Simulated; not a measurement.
# BeSeO4: one candidate of a structure search, part 2 of 2

Where does this trial cell of BeSeO4 go when cell and atoms are let free?

DFT PBE, scalar-relativistic, plane waves, PAW.

## (4) A loose first relaxation

input.yaml

```yaml
crystal:
  lattice:
    - [3.93107749, 0.0, 0.0]
    - [0.0, 3.93107749, 0.0]
    - [0.0, 0.0, 3.93107749]
  atoms:
    - { symbol: Be, position: [0.0, 0.0, 0.0] }
    - { symbol: Se, position: [0.5, 0.5, 0.5] }
    - { symbol: O, position: [0.14920963, 0.14920963, 0.85079037], spin: 1.0 }
    - { symbol: O, position: [0.14920963, 0.85079037, 0.14920963], spin: 1.0 }
    - { symbol: O, position: [0.85079037, 0.14920963, 0.14920963], spin: 1.0 }
    - { symbol: O, position: [0.85079037, 0.85079037, 0.85079037], spin: 1.0 }
basis:
  ecutwfc: 420
kpoints:
  mp_grid: { grid: [4, 4, 4] }
hamiltonian:
  xc: pbe
scf:
  occupations: { method: gaussian, width: 0.1 }
  lower_state_search: "off"
output:
  forces: true
  stress: true
  eigenvalues: true
  populations: true
magnetization:
  spin_polarized: true
relax:
  adjacent_minimum: "off"
  f_tol: 0.04
  max_steps: 70
  cell: { stress_tol: 0.4 }
```

The run is started by

```bash
$ dft run input.yaml --threads 1 --pin off --max-ram 2560MiB --backend cpu --events-out ev --progress --plain --runs-dir out
```

The log of the run:

```text
Warning: RAYON_NUM_THREADS=1 ignored (pool sized by the plan → 1); use --threads N
Engine: dft, x86_64-unknown-linux-gnu
Pseudopotentials: kind: paw
Pseudopotential: Be, paw, valence charge 2, recommended cutoff 420 eV (normal), Be.paw
Pseudopotential: Se, paw, valence charge 16, recommended cutoff 420 eV (normal), Se.paw
Pseudopotential: O, paw, valence charge 6, recommended cutoff 420 eV (normal), O.paw
Functional definition: PBE
  parameter kappa = 0.804
  parameter beta = 0.06672455060314922
  exchange = pbe_x(kappa = kappa, mu = beta*pi^2/3)
  correlation = pbe_c(beta = beta)
Crystal: 6 atoms, lattice volume = 60.748 Å³
Basis set: ecut = 420 eV, 1213 PW (Γ), exchange–correlation on 54×54×54 points (8 copies of the dense FFT grid, shifted against one another)
Bands: 29, of which v1, the nominal top of the filled ones, is band 21 counted from 1 (20 counted from 0)
Symmetry: 24 space group operations
Space group: P-43m (ITA 215), of the structure as read, at distance tolerance 3.9e-5 Å
Magnetic group: BNS 215.70 (UNI 1572), of the structure as read, at distance tolerance 3.9e-5 Å
k-points: 10 of 64 (time reversal used)
Non-local potential: Be, projectors of the file, l = 0: 2, l = 1: 2, l = 2: 1
Non-local potential: Se, projectors of the file, l = 0: 2, l = 1: 2, l = 2: 3, l = 3: 1
Non-local potential: O, projectors of the file, l = 0: 2, l = 1: 2, l = 2: 1
PAW form: soft (Blöchl's): semilocal exchange-correlation on the pseudo side does not see the compensation charge
PAW one-centre angular grid: Be, 110 points (default); XC on 64 Gauss nodes
PAW one-centre angular grid: Se, 590 points (default); XC on 64 Gauss nodes
PAW one-centre angular grid: O, 110 points (default); XC on 64 Gauss nodes
Initial density: superposition of atomic densities (chi_scale 0.1, normalization cell, long waves kept (reshape's long-wave potential 0.09 eV rms))
Starting moments: Σ|m| = 4 μB on 4 of 6 sites
Initial wavefunctions: pseudopotential atomic-orbital guess
Functional: x = pbe(κ = 0.804, μ = 0.2195149727645171), c = pbe(β = 0.06672455060314922)
SCF iter   1: F=—  HF=-7795.444304 eV  |F-HF|=—  |Δ(HF+E_count)|=         —  Δρ=1.65e-1 (↑1.22e-1 ↓1.65e-1)  dr2=6.24e1  dr2_m=6.46e-1  M=2.000 μB ∫|m|=2.336 μB  β_m=0.30  ethr=3.10e-3  ⟨swp⟩=7.0  Hψ=3208  notcnv=0
preconditioner: auto → Kerker (q_TF=auto, 2.566 Å⁻¹)  [metal: Δε(μ)=0.046 eV  Ē_g=17.138 eV  σ=0.100 eV  W_gap=0.25  n_scr=18 (ndim 8)  ℏωp=27.0 eV  f_vac=0.000  D(μ)=5.23/eV (n_scr^D=80)]
spin=Collinear: Kerker preconditioning applied to the charge; magnetization (m = ρ↑ − ρ↓) channel mixes plain (no charge-response kernel on spin).
SCF iter   2: F=—  HF=-7785.286938 eV  |F-HF|=—  |Δ(HF+E_count)|=    1.02e1  Δρ=6.53e-2 (↑4.81e-2 ↓6.53e-2)  dr2=7.29e0  dr2_m=1.70e-1  M=2.460 μB ∫|m|=2.991 μB  β_m=0.30  ethr=3.10e-3  ⟨swp⟩=3.0  Hψ=1301  notcnv=0  defer=32
preconditioner: auto → Resta (q_TF=auto, 2.566 Å⁻¹)  ε∞=4.0  [insulator: Δε(μ)=0.112 eV  Ē_g=15.574 eV  σ=0.100 eV  W_gap=0.57  n_scr=18 (ndim 8)  ℏωp=27.0 eV  f_vac=0.000  D(μ)=2.09/eV (n_scr^D=18)  ε∞_Penn≈4.0]
spin=Collinear: Resta preconditioning applied to the charge; magnetization (m = ρ↑ − ρ↓) channel mixes plain (no charge-response kernel on spin).
SCF iter   3: F=—  HF=-7783.575628 eV  |F-HF|=—  |Δ(HF+E_count)|=    1.71e0  Δρ=3.42e-2 (↑2.40e-2 ↓3.42e-2)  dr2=1.54e0  dr2_m=7.65e-2  M=2.365 μB ∫|m|=2.908 μB  β_m=0.30  ethr=3.10e-3  ⟨swp⟩=2.5  Hψ=1056  notcnv=0  defer=35
SCF iter   4: F=—  HF=-7783.104146 eV  |F-HF|=—  |Δ(HF+E_count)|=   4.71e-1  Δρ=2.45e-2 (↑2.45e-2 ↓1.74e-2)  dr2=1.32e0  dr2_m=6.67e-2  M=2.372 μB ∫|m|=3.134 μB  β_m=1.00  ethr=3.10e-3  ⟨swp⟩=3.1  Hψ=1163  notcnv=0  defer=31
SCF iter   5: F=—  HF=-7783.000755 eV  |F-HF|=—  |Δ(HF+E_count)|=   1.03e-1  Δρ=8.94e-3 (↑6.28e-3 ↓8.94e-3)  dr2=4.66e-2  dr2_m=1.35e-2  M=2.365 μB ∫|m|=3.364 μB  β_m=1.00  ethr=3.10e-3  ⟨swp⟩=2.0  Hψ=745  notcnv=0  defer=40
SCF iter   6: F=—  HF=-7783.029254 eV  |F-HF|=—  |Δ(HF+E_count)|=   2.85e-2  Δρ=5.71e-3 (↑3.26e-3 ↓5.71e-3)  dr2=6.10e-2  dr2_m=1.91e-3  M=2.353 μB ∫|m|=3.473 μB  β_m=1.00  ethr=1.11e-4  ⟨swp⟩=2.1  Hψ=1145  notcnv=0  defer=43
SCF iter   7: F=—  HF=-7783.013515 eV  |F-HF|=—  |Δ(HF+E_count)|=   1.57e-2  Δρ=1.99e-3 (↑1.99e-3 ↓1.88e-3)  dr2=2.82e-4  dr2_m=1.91e-3  M=2.358 μB ∫|m|=3.572 μB  β_m=1.00  ethr=1.11e-4  ⟨swp⟩=2.0  Hψ=1049  notcnv=0  defer=43
SCF iter   8: F=—  HF=-7783.015305 eV  |F-HF|=—  |Δ(HF+E_count)|=   1.79e-3  Δρ=1.30e-3 (↑1.30e-3 ↓6.96e-4)  dr2=7.01e-4  dr2_m=5.02e-4  M=2.354 μB ∫|m|=3.628 μB  β_m=1.00  ethr=6.70e-7  ⟨swp⟩=2.9  Hψ=1093  notcnv=0  defer=43
SCF iter   9: F=—  HF=-7783.017215 eV  |F-HF|=—  |Δ(HF+E_count)|=   1.91e-3  Δρ=5.64e-4 (↑5.64e-4 ↓4.78e-4)  dr2=8.81e-5  dr2_m=1.37e-4  M=2.352 μB ∫|m|=3.656 μB  β_m=0.30  ethr=6.70e-7  ⟨swp⟩=2.0  Hψ=851  notcnv=0  defer=43
Mixer restart at iter 9: flushing history
spin-set hold released at iteration 9 (site moments contracting): the magnetisation degrees of freedom join the quasi-Newton model from the next iteration; the mixer history was flushed
SCF iter  10: F=—  HF=-7783.018373 eV  |F-HF|=—  |Δ(HF+E_count)|=   1.16e-3  Δρ=5.28e-4 (↑3.87e-4 ↓5.28e-4)  dr2=2.19e-5  dr2_m=1.11e-4  M=2.353 μB ∫|m|=3.661 μB  β_m=0.64  ethr=2.10e-7  ⟨swp⟩=2.0  Hψ=965  notcnv=0  defer=43
SCF iter  11: F=—  HF=-7783.019888 eV  |F-HF|=—  |Δ(HF+E_count)|=   1.51e-3  Δρ=9.09e-4 (↑9.09e-4 ↓3.26e-4)  dr2=1.50e-3  dr2_m=5.85e-5  M=2.352 μB ∫|m|=3.680 μB  β_m=0.50  ethr=5.21e-8  ⟨swp⟩=3.0  Hψ=1114  notcnv=0  defer=43
SCF iter  12: F=—  HF=-7783.019730 eV  |F-HF|=—  |Δ(HF+E_count)|=   1.58e-4  Δρ=2.35e-4 (↑2.03e-4 ↓2.35e-4)  dr2=4.07e-6  dr2_m=2.55e-5  M=2.354 μB ∫|m|=3.680 μB  β_m=0.68  ethr=5.21e-8  ⟨swp⟩=2.5  Hψ=998  notcnv=0  defer=43
SCF iter  13: F=—  HF=-7783.019703 eV  |F-HF|=—  |Δ(HF+E_count)|=   2.76e-5  Δρ=1.17e-4 (↑1.17e-4 ↓9.08e-5)  dr2=1.10e-6  dr2_m=5.88e-6  M=2.354 μB ∫|m|=3.687 μB  β_m=0.83  ethr=9.70e-9  ⟨swp⟩=2.3  Hψ=917  notcnv=0  defer=43
SCF iter  14: F=—  HF=-7783.019711 eV  |F-HF|=—  |Δ(HF+E_count)|=   7.92e-6  Δρ=2.79e-5 (↑2.79e-5 ↓1.98e-5)  dr2=1.27e-7  dr2_m=3.12e-7  M=2.353 μB ∫|m|=3.692 μB  β_m=0.91  ethr=2.61e-9  ⟨swp⟩=2.4  Hψ=986  notcnv=0  defer=43
iter 15 did not close the SCF: its close was put off until two iterations running show no level that it waits for move by more than its bar (scf_convergence_deferred on its scf_iter line)
SCF iter  15: F=-7783.019711 eV  HF=-7783.019711 eV  |F-HF|=1.94e-9  |Δ(HF+E_count)|=   5.70e-7  Δρ=3.32e-6 (↑3.21e-6 ↓3.32e-6)  dr2=1.76e-9  dr2_m=5.31e-9  M=2.353 μB ∫|m|=3.694 μB  β_m=0.94  ethr=2.38e-10  ⟨swp⟩=11.8  Hψ=3037  notcnv=0
iter 16 did not close the SCF: its close was put off until two iterations running show no level that it waits for move by more than its bar (scf_convergence_deferred on its scf_iter line)
SCF iter  16: F=-7783.019711 eV  HF=-7783.019711 eV  |F-HF|=2.51e-10  |Δ(HF+E_count)|=   8.47e-9  Δρ=7.34e-7 (↑7.34e-7 ↓6.42e-7)  dr2=1.33e-10  dr2_m=2.19e-10  M=2.353 μB ∫|m|=3.694 μB  β_m=0.97  ethr=4.19e-12  ⟨swp⟩=1.9  Hψ=1685  notcnv=0
SCF iter  17: F=-7783.019711 eV  HF=-7783.019711 eV  |F-HF|=0.00e0  |Δ(HF+E_count)|=  4.97e-10  Δρ=1.37e-7 (↑1.37e-7 ↓7.54e-8)  dr2=2.42e-11  dr2_m=1.68e-12  M=2.353 μB ∫|m|=3.694 μB  ethr=1.00e-12  ⟨swp⟩=1.0  Hψ=1638  notcnv=0
SCF 1 converged in 17 iterations: F = -7783.019711 eV  dr2 = 2.42e-11
relax step   1: F+E_penalty+E_count = -7783.01971130 eV  Δ(F+E_penalty+E_count) = +0.000e0 eV  max|allowed force component| = 3.326e1 eV/Å  Δτ_max = 0.0000 Å  P = +201.267 GPa  Ω = 60.748 Å³  (17 SCF iters, dr2 threshold 1.00e-7 eV, accepted)
[... from here on, the SCF cycles and remarks between the steps are left out ...]
relax step   2: F+E_penalty+E_count = -7812.52358448 eV  Δ(F+E_penalty+E_count) = -2.950e1 eV  max|allowed force component| = 1.077e1 eV/Å  Δτ_max = 0.1863 Å  P = +54.787 GPa  Ω = 65.628 Å³  energy of the carried Pulay correction = -1.996e-2 eV  (9 SCF iters, dr2 threshold 6.00e-7 eV, accepted)
relax step   3: F+E_penalty+E_count = -7818.95715083 eV  Δ(F+E_penalty+E_count) = -6.434e0 eV  max|allowed force component| = 6.333e0 eV/Å  Δτ_max = 0.1319 Å  P = +34.359 GPa  Ω = 60.677 Å³  energy of the carried Pulay correction = +3.042e-4 eV  (8 SCF iters, dr2 threshold 6.00e-7 eV, accepted)
relax step   4: F+E_penalty+E_count = -7823.09305061 eV  Δ(F+E_penalty+E_count) = -4.136e0 eV  max|allowed force component| = 2.195e0 eV/Å  Δτ_max = 0.1288 Å  P = -2.325 GPa  Ω = 67.622 Å³  energy of the carried Pulay correction = -2.768e-2 eV  (10 SCF iters, dr2 threshold 6.00e-7 eV, accepted)
relax step   5: F+E_penalty+E_count = -7824.47334987 eV  Δ(F+E_penalty+E_count) = -1.380e0 eV  max|allowed force component| = 1.853e0 eV/Å  Δτ_max = 0.1080 Å  P = -18.130 GPa  Ω = 67.874 Å³  energy of the carried Pulay correction = -2.864e-2 eV  (13 SCF iters, dr2 threshold 6.00e-7 eV, accepted)
relax step   6: F+E_penalty+E_count = -7826.87685387 eV  Δ(F+E_penalty+E_count) = -2.404e0 eV  max|allowed force component| = 6.000e-1 eV/Å  Δτ_max = 0.1951 Å  P = -4.286 GPa  Ω = 61.807 Å³  energy of the carried Pulay correction = -4.467e-3 eV  (9 SCF iters, dr2 threshold 6.00e-7 eV, accepted)
relax step   7: F+E_penalty+E_count = -7826.94620955 eV  Δ(F+E_penalty+E_count) = -6.936e-2 eV  max|allowed force component| = 3.280e-1 eV/Å  Δτ_max = 0.0416 Å  P = -8.437 GPa  Ω = 61.067 Å³  energy of the carried Pulay correction = -1.351e-3 eV  (8 SCF iters, dr2 threshold 6.00e-7 eV, accepted)
relax step   8: F+E_penalty+E_count = -7827.03163201 eV  Δ(F+E_penalty+E_count) = -8.542e-2 eV  max|allowed force component| = 6.652e-2 eV/Å  Δτ_max = 0.0008 Å  P = -1.785 GPa  Ω = 58.723 Å³  energy of the carried Pulay correction = +8.762e-3 eV  (8 SCF iters, dr2 threshold 6.00e-7 eV, accepted)
relax step   9: F+E_penalty+E_count = -7827.03736011 eV  Δ(F+E_penalty+E_count) = -5.728e-3 eV  max|allowed force component| = 5.760e-3 eV/Å  Δτ_max = 0.0003 Å  P = +0.146 GPa  Ω = 58.119 Å³  energy of the carried Pulay correction = +1.144e-2 eV  (7 SCF iters, dr2 threshold 6.00e-7 eV, accepted)
relax step  10: F+E_penalty+E_count = -7827.02657326 eV  Δ(F+E_penalty+E_count) = +1.079e-2 eV  max|allowed force component| = 7.087e-3 eV/Å  Δτ_max = 0.0000 Å  P = -0.050 GPa  Ω = 58.119 Å³  stress off target by 5.04e-2 GPa  SCF on the basis re-selected at this cell (its energy is not comparable with the rows above)  (5 SCF iters)
basis re-selected at this cell: Δ(F+E_penalty+E_count) = +1.079e-2 eV, ΔP = -0.197 GPa vs the last step (what re-selecting the basis moved, of the pressure what is left beyond the Pulay correction that the steps carried, after the strain that the cell walked since its last selection, with what the two solves' SCF thresholds leave and, on support functions, any second-order correction that the steps lacked; it is no measure of the basis error at this ecutwfc). This SCF's stress stands 5.04e-2 GPa from its target on what of the cell is left free (relax.cell.stress_tol is 4.00e-1 GPa) and its largest allowed force component is 7.09e-3 eV/Å (relax.f_tol is 4.00e-2 eV/Å): within both
SCF converged after 5 iterations
Magnetization: 0.0000 μB (21.0000 up, 21.0000 down)
Absolute magnetization: 0.0000 μB (∫|ρ↑−ρ↓|, with the PAW one-centre terms)
Spin contamination: 0.0000 ħ² per cell (⟨S²⟩ above its minimum at these occupations)
Per-site moments (μB) at R_I (Å): [(1.051572594998777e-9, 0.7004868252267079), (4.289503046085908e-9, 0.6832710472245112), (3.0642342892974977e-10, 0.6832710472245112), (3.0642352418373993e-10, 0.6832710472245112), (3.0642333309913976e-10, 0.6832710472245112), (3.064234678830451e-10, 0.6832710472245112)]
Free energy (F): -7827.026573 eV
Harris-Foulkes:  -7827.026573 eV  (|F-HF|=5.04e-10)
Internal energy: -7827.026573 eV  (E = F + TS)
E sigma→0 (E₀):  -7827.026573 eV
Fermi energy:    7.799645 eV
--- Per-component energies (eV) ---
  E_band       = -461.289686
  E_kinetic    = 838.626054
  E_local      = -4047.702933  (includes V_loc(G=0)·N_el)
  E_nonlocal   = -385.021500
  E_hartree    = 1783.851264
  E_xc         = -414.318386
  E_vxc        = -490.033287  (∫ρ·V_xc dr)
  E_paw        = -2615.110083  (= ΣΔE_a)
  E_vpaw       = 55.131010  (= ΣTr[D̂ρ^β])
  E_aug_tail   = 0.009533  (compensation charges beyond the density's cutoff)
  E_ewald      = -2987.360523
  E_smearing   = -0.000000  (= −TS)
  E_closure    = -0.000000  (closes the sum)
  Σ components = -7827.026573   (vs F -7827.026573, Δ=0.00e0)
--- Forces (eV/Å), atoms counted from 1 ---
  atom   1  Be     0.00000000    -0.00000000     0.00000000
  atom   2  Se     0.00000000     0.00000000     0.00000000
  atom   3  O     -0.00708692    -0.00708692     0.00708692
  atom   4  O     -0.00708692     0.00708692    -0.00708692
  atom   5  O      0.00708692    -0.00708692    -0.00708692
  atom   6  O      0.00708692     0.00708692     0.00708692
  max |Σ_I F_I| component: 1.14e-16 eV/Å
--- Stress (GPa, compression-positive) ---
       -0.050418       0.000000       0.000000
        0.000000      -0.050418       0.000000
        0.000000       0.000000      -0.050418
  P = ⅓ Tr σ = -0.0504 GPa (-0.504 kbar)
--- Band table (eV; the first three rows and the last of 20) ---
  k-point 0 ↑: bands = ["-43.7366", "-43.7366", "-43.7366", "-43.6834", "-43.6834", "-15.2151", "-11.0059", "-11.0059", "-11.0059", "-4.5773", "0.6491", "0.6491", "0.6491", "2.8004", "2.8004", "5.7905", "5.7905", "5.7905", "6.1969", "6.1969", "6.1969", "8.8865", "11.7078", "11.7078", "11.7078", "17.2257", "20.7335", "20.7335", "21.9048"]
[... 3 lines left out ...]
--- Relaxed structure (9 steps of the walk, 9 accepted, 1 SCFs on fresh bases) ---
  F+E_penalty+E_count = -7827.02657326 eV   max|allowed force component| = 7.087e-3 eV/Å   (the final SCF, on the basis selected at the relaxed cell)
  cell:  # Å, volume = 58.1188 Å³
    - [3.8735174795295766, 3.3576883329919866e-32, 3.5228462395901034e-32]
    - [3.563321478095832e-32, 3.8735174795295766, 5.225689298752484e-32]
    - [3.4586483655032687e-32, 5.273837338088236e-32, 3.8735174795295766]
  atoms:
    - { symbol: Be, position: [1.6111480140108217e-18, -1.7662870881131498e-18, -1.908785200621953e-18] }
    - { symbol: Se, position: [0.5, 0.5, 0.5] }
    - { symbol: O, position: [0.25311033063387395, 0.25311033063387395, 0.7468896693661261] }
    - { symbol: O, position: [0.25311033063387395, 0.7468896693661261, 0.25311033063387395] }
    - { symbol: O, position: [0.7468896693661261, 0.25311033063387395, 0.25311033063387395] }
    - { symbol: O, position: [0.7468896693661261, 0.7468896693661261, 0.746889669366126] }
--- Löwdin populations: 6 sites ---
  site symbol       q [e]    m [muB]
     0     Be      0.4266     0.0000
     1     Se     13.6494     0.0000
     2      O      6.8645    -0.0000
     3      O      6.8645    -0.0000
     4      O      6.8645    -0.0000
     5      O      6.8645    -0.0000
  spilling = 0.011092 (of n_electrons = 42.000000)
```

It took 69 s on 1 thread of AMD EPYC 7R43 (Zen 3), shared host; peak memory 0.39 GiB.

Relaxation path:

| step | E - E(step 1) (eV/cell) | largest force component (eV/Å) | pressure (GPa) | volume (Å³) |
| --- | --- | --- | --- | --- |
| 1 | 0.0000 | 33.2565 | 201.27 | 60.75 |
| 2 | -29.5039 | 10.7664 | 54.79 | 65.63 |
| 3 | -35.9374 | 6.3328 | 34.36 | 60.68 |
| 4 | -40.0733 | 2.1950 | -2.32 | 67.62 |
| 5 | -41.4536 | 1.8531 | -18.13 | 67.87 |
| 6 | -43.8571 | 0.6000 | -4.29 | 61.81 |
| 7 | -43.9265 | 0.3280 | -8.44 | 61.07 |
| 8 | -44.0119 | 0.0665 | -1.79 | 58.72 |
| 9 | -44.0176 | 0.0058 | 0.15 | 58.12 |
| 10 | -44.0069 | 0.0071 | -0.05 | 58.12 |

Step 1 is the start. Step 10 repeats the geometry before it on a plane-wave basis chosen anew for that cell, so its energy need not be comparable with the rows above.

|  | before | after | change |
| --- | --- | --- | --- |
| a (Å) | 3.931 | 3.874 | -1.5 % |
| b (Å) | 3.931 | 3.874 | -1.5 % |
| c (Å) | 3.931 | 3.874 | -1.5 % |
| volume (Å³/atom) | 10.12 | 9.69 | -4.3 % |
| shortest distance (Å) | 1.016 | 1.656 | +63.0 % |
| space group (0.01 Å) | P-43m | P-43m | same |

The run keeps the 24 symmetry operations of the start, so it could not have lowered the symmetry.

Site by site:

```
atom  Löwdin electrons
 Be1              0.43
 Se2             13.65
  O3              6.86
  O4              6.86
  O5              6.86
  O6              6.86
```

The Löwdin counts miss 0.47 of the 42 electrons, which the atomic orbitals do not span, so they are no charges.

## (5) Full relaxation

The end of the coarse run is made exact in the group found at a tolerance of 0.06 Å and reduced to its primitive cell. The moments had died out, so spin is switched off.

input.yaml

```yaml
crystal:
  lattice:
    - [3.8735174795, 0.0, 0.0]
    - [0.0, 3.8735174795, 0.0]
    - [0.0, 0.0, 3.8735174795]
  atoms:
    - { symbol: Be, position: [0.0, 0.0, 0.0] }
    - { symbol: Se, position: [0.5, 0.5, 0.5] }
    - { symbol: O, position: [0.2531103306, 0.2531103306, 0.7468896694] }
    - { symbol: O, position: [0.2531103306, 0.7468896694, 0.2531103306] }
    - { symbol: O, position: [0.7468896694, 0.2531103306, 0.2531103306] }
    - { symbol: O, position: [0.7468896694, 0.7468896694, 0.7468896694] }
basis:
  ecutwfc: 420
kpoints:
  mp_grid: { grid: [8, 8, 8] }
hamiltonian:
  xc: pbe
scf:
  occupations: { method: gaussian, width: 0.02 }
output:
  forces: true
  stress: true
  eigenvalues: true
relax:
  adjacent_minimum: "off"
  f_tol: 0.01
  max_steps: 80
  cell: { stress_tol: 0.05 }
```

The run is started by

```bash
$ dft run input.yaml --threads 1 --pin off --max-ram 2560MiB --backend cpu --events-out ev --progress --plain --runs-dir out
```

The log of the run, shortened:

```text
Warning: RAYON_NUM_THREADS=1 ignored (pool sized by the plan → 1); use --threads N
[...]
[... 5 set-up lines as earlier in the session ...]
[...]
Crystal: 6 atoms, lattice volume = 58.119 Å³
Basis set: ecut = 420 eV, 1141 PW (Γ), exchange–correlation on 54×54×54 points (8 copies of the dense FFT grid, shifted against one another)
Bands: 27, of which v1, the nominal top of the filled ones, is band 21 counted from 1 (20 counted from 0)
[... 2 set-up lines as earlier in the session ...]
k-points: 35 of 512 (time reversal used)
[...]
--- Stress (GPa, compression-positive) ---
       -0.045380      -0.000000       0.000000
       -0.000000      -0.045380       0.000000
        0.000000       0.000000      -0.045380
  P = ⅓ Tr σ = -0.0454 GPa (-0.454 kbar)
--- Band table (eV; the first three rows and the last of 35) ---
[... band rows left out ...]
[...]
--- Relaxed structure (1 steps of the walk, 1 accepted, 1 SCFs on fresh bases) ---
  F+E_penalty+E_count = -7827.02735507 eV   max|allowed force component| = 8.619e-3 eV/Å   (the final SCF, on the basis selected at the relaxed cell)
  cell:  # Å, volume = 58.1188 Å³
    - [3.8735174795, 0.0, 0.0]
    - [0.0, 3.8735174795, 0.0]
    - [0.0, 0.0, 3.8735174795]
  atoms:
    - { symbol: Be, position: [0.0, 0.0, 0.0] }
    - { symbol: Se, position: [0.5, 0.5, 0.5] }
    - { symbol: O, position: [0.2531103306, 0.2531103306, 0.7468896694] }
    - { symbol: O, position: [0.2531103306, 0.7468896694, 0.2531103306] }
    - { symbol: O, position: [0.7468896694, 0.2531103306, 0.2531103306] }
    - { symbol: O, position: [0.7468896694, 0.7468896694, 0.7468896694] }
```

Run time: 17 s. Hardware: 1 thread of AMD EPYC 7R43 (Zen 3), shared host; peak memory 0.43 GiB.

Relaxation path:

| step | energy from step 1 (eV/cell) | largest force component (eV/Å) | pressure (GPa) | volume (Å³) |
| --- | --- | --- | --- | --- |
| 1 | 0.0000 | 0.0086 | -0.05 | 58.12 |
| 2 | 0.0000 | 0.0086 | -0.05 | 58.12 |

Step 1 is the start. Step 2 repeats the geometry before it on a plane-wave basis chosen anew for that cell, so its energy need not be comparable with the rows above.

|  | before | after | change |
| --- | --- | --- | --- |
| a (Å) | 3.874 | 3.874 | 0.0 % |
| b (Å) | 3.874 | 3.874 | 0.0 % |
| c (Å) | 3.874 | 3.874 | 0.0 % |
| volume (Å³/atom) | 9.69 | 9.69 | 0.0 % |
| shortest distance (Å) | 1.656 | 1.656 | 0.0 % |
| space group (0.01 Å) | P-43m | P-43m | same |

Forces and stress were held to the start's 24 operations: a distortion of lower symmetry was not tested.

## (6) What came out

The summary covers parts 1 to 2. Changes of volume or cell count from the first structure of part 1.

```
                                                              quantity                                                                      value
                                symmetry at the end (tolerance 0.02 Å)                                                space group P-43m (No. 215)
                                                     conventional cell  a = 3.874 Å, b = 3.874 Å, c = 3.874 Å, α = 90.00°, β = 90.00°, γ = 90.00°
                                                                volume                                                               9.69 Å³/atom
energy over the elements (uncorrected; H, N, O, F and Cl as molecules)                                                              -0.88 eV/atom
                                                       gap on the mesh                                                                    2.18 eV
```

**Reading.** The space group P-43m (No. 215) is kept, and the volume per atom shrinks by 4.3 % from the first guess. It lies below the elements, which doesn't yet make it stable: competing phases were not computed in this session. No finished test with a distortion of lower symmetry is shown, so the end may be a saddle point. Where forces pass 15 eV/Å atoms stand far too close, the PAW spheres overlap strongly and those numbers are rough. Other magnetic orders were not searched.
